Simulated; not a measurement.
Write a Python script for the program, Python API that makes harmonic frequencies at the relaxed geometry of CH₅AlOSe, SMILES [AlH2][O]C[SeH]. Use (for the species named): CAM-B3LYP, def2-SVP basis, multiplicity 1.

```xyz
9

Al    0.0049    1.2889   -1.1449
O    -0.6764   -0.3317   -0.6108
C     0.2155   -0.9778    0.2190
Se    0.0978   -0.3877    2.0798
H     0.8336    1.4502   -2.5041
H    -0.3531    2.6459   -0.2786
H     0.0632   -2.0657    0.2043
H     1.3442   -0.8351   -0.0997
H    -1.4411   -0.8332    2.1180
```

`freq_ch5alose.py`
```python
import itertools

import dft as az
from ase import Atoms
from ase.data import atomic_numbers, covalent_radii
from ase.thermochemistry import IdealGasThermo
import numpy as np

SETTINGS = {
    "basis": "def2-SVP",
    "functional": "CAM-B3LYP",
}


def main() -> None:
    geometry_ang = [
        ("Al", (0.0049, 1.2889, -1.1449)),
        ("O", (-0.6764, -0.3317, -0.6108)),
        ("C", (0.2155, -0.9778, 0.219)),
        ("Se", (0.0978, -0.3877, 2.0798)),
        ("H", (0.8336, 1.4502, -2.5041)),
        ("H", (-0.3531, 2.6459, -0.2786)),
        ("H", (0.0632, -2.0657, 0.2043)),
        ("H", (1.3442, -0.8351, -0.0997)),
        ("H", (-1.4411, -0.8332, 2.118)),
    ]
    ch5alose = az.Crystal.molecule()
    for symbol, xyz in geometry_ang:
        ch5alose = ch5alose.atom(symbol, xyz)

    calculation = (
        ch5alose.calculation()
        .basis(gaussian=SETTINGS["basis"])
        .functional(SETTINGS["functional"])
    )
    symbols = [site.symbol for site in ch5alose.cartesian_sites]
    start = np.array([site.position_ang for site in ch5alose.cartesian_sites], dtype=float)
    r = calculation.relax(force_tolerance=0.003, max_steps=100).run().report
    end = np.array(r["positions_ang"])

    radius = [covalent_radii[atomic_numbers[s]] for s in symbols]
    span = lambda where, i, j: np.linalg.norm(where[i] - where[j])
    bonded = [(i, j) for i, j in itertools.combinations(range(len(symbols)), 2) if min(span(start, i, j), span(end, i, j)) < 1.2 * (radius[i] + radius[j])]
    print("pair        before    after (A)")
    for i, j in bonded:
        print(f"{symbols[i]}{i}-{symbols[j]}{j}".ljust(10), f"{span(start, i, j):8.4f} {span(end, i, j):8.4f}")
    for first, second in list(itertools.combinations(bonded, 2)):
        shared = set(first) & set(second)
        if shared and symbols[(j := shared.pop())] != "H":
            i, k = sorted((set(first) | set(second)) - {j})
            u, v = end[i] - end[j], end[k] - end[j]
            angle = np.degrees(np.arccos(np.clip(u @ v / np.linalg.norm(u) / np.linalg.norm(v), -1, 1)))
            print(f"final angle {symbols[i]}{i}-{symbols[j]}{j}-{symbols[k]}{k}: {angle:.2f} deg")

    minimum = az.Crystal.molecule()
    for symbol, place in zip(symbols, end):
        minimum = minimum.atom(symbol, place.tolist())
    vibrating = (
        minimum.calculation()
        .basis(gaussian=SETTINGS["basis"])
        .functional(SETTINGS["functional"])
        .phonons(temperatures=(298.15, 498.15, 100))
    )
    vib = vibrating.run().report["vibrations"]
    sums = vib["harmonic_sums"]
    modes = [m["omega_inv_cm"] for m in sums["modes_at_gamma"] if m["rigid_motion"] == "no"]
    print("frequencies (1/cm):", " ".join(f"{w:.0f}" for w in modes))
    print("imaginary modes:", sum(w < 0 for w in modes), " zero-point energy:", round(sums["zero_point_energy_ev"], 4), "eV")
    gas = IdealGasThermo(vib_energies=[w / 8065.544 for w in modes if w > 0], geometry="linear" if len(modes) == 3 * len(symbols) - 5 else "nonlinear",
                         atoms=Atoms(symbols, positions=end), symmetrynumber=1, spin=0.0)
    print(f"H(298 K) - E = {gas.get_enthalpy(298.15, verbose=False):.4f} eV")
    print(f"S(298 K, 1 bar) = {96485.33 * gas.get_entropy(298.15, 1e5, verbose=False):.1f} J/(mol K) with symmetry number 1")


if __name__ == "__main__":
    main()
```

`python freq_ch5alose.py` gives:
```text
pair        before    after (A)
Al0-O1       1.8373   1.7141
Al0-H4       1.6001   1.5773
Al0-H5       1.6493   1.5721
O1-C2        1.3789   1.3719
C2-Se3       1.9557   1.9778
C2-H6        1.0986   1.0994
C2-H7        1.1815   1.1043
Se3-H8       1.6025   1.4697
final angle O1-Al0-H4: 119.78 deg
final angle O1-Al0-H5: 115.09 deg
final angle Al0-O1-C2: 132.97 deg
final angle H4-Al0-H5: 124.91 deg
final angle O1-C2-Se3: 113.06 deg
final angle O1-C2-H6: 110.82 deg
final angle O1-C2-H7: 113.41 deg
final angle Se3-C2-H6: 107.42 deg
final angle Se3-C2-H7: 103.38 deg
final angle C2-Se3-H8: 94.43 deg
final angle H6-C2-H7: 108.31 deg
frequencies (1/cm): 25 126 162 275 346 571 590 641 709 728 813 983 1212 1278 1328 1492 1977 2000 2460 3047 3132
imaginary modes: 0  zero-point energy: 1.4813 eV
H(298 K) - E = 1.6893 eV
S(298 K, 1 bar) = 354.7 J/(mol K) with symmetry number 1
```

What to keep in mind:
- The frequencies are harmonic and unscaled, in a modest basis. The result belongs to the one conformer reached from this start, and soft torsions count as harmonic oscillators.
- The entropy takes a symmetry number of 1; a symmetric molecule's is lower by R ln(sigma).
- Run time: 6.3 min on 1 thread of Arm Neoverse V2 (shared host), peak memory 0.4 GiB.

(Lines on the test bed's own set-up are left out of the output.)
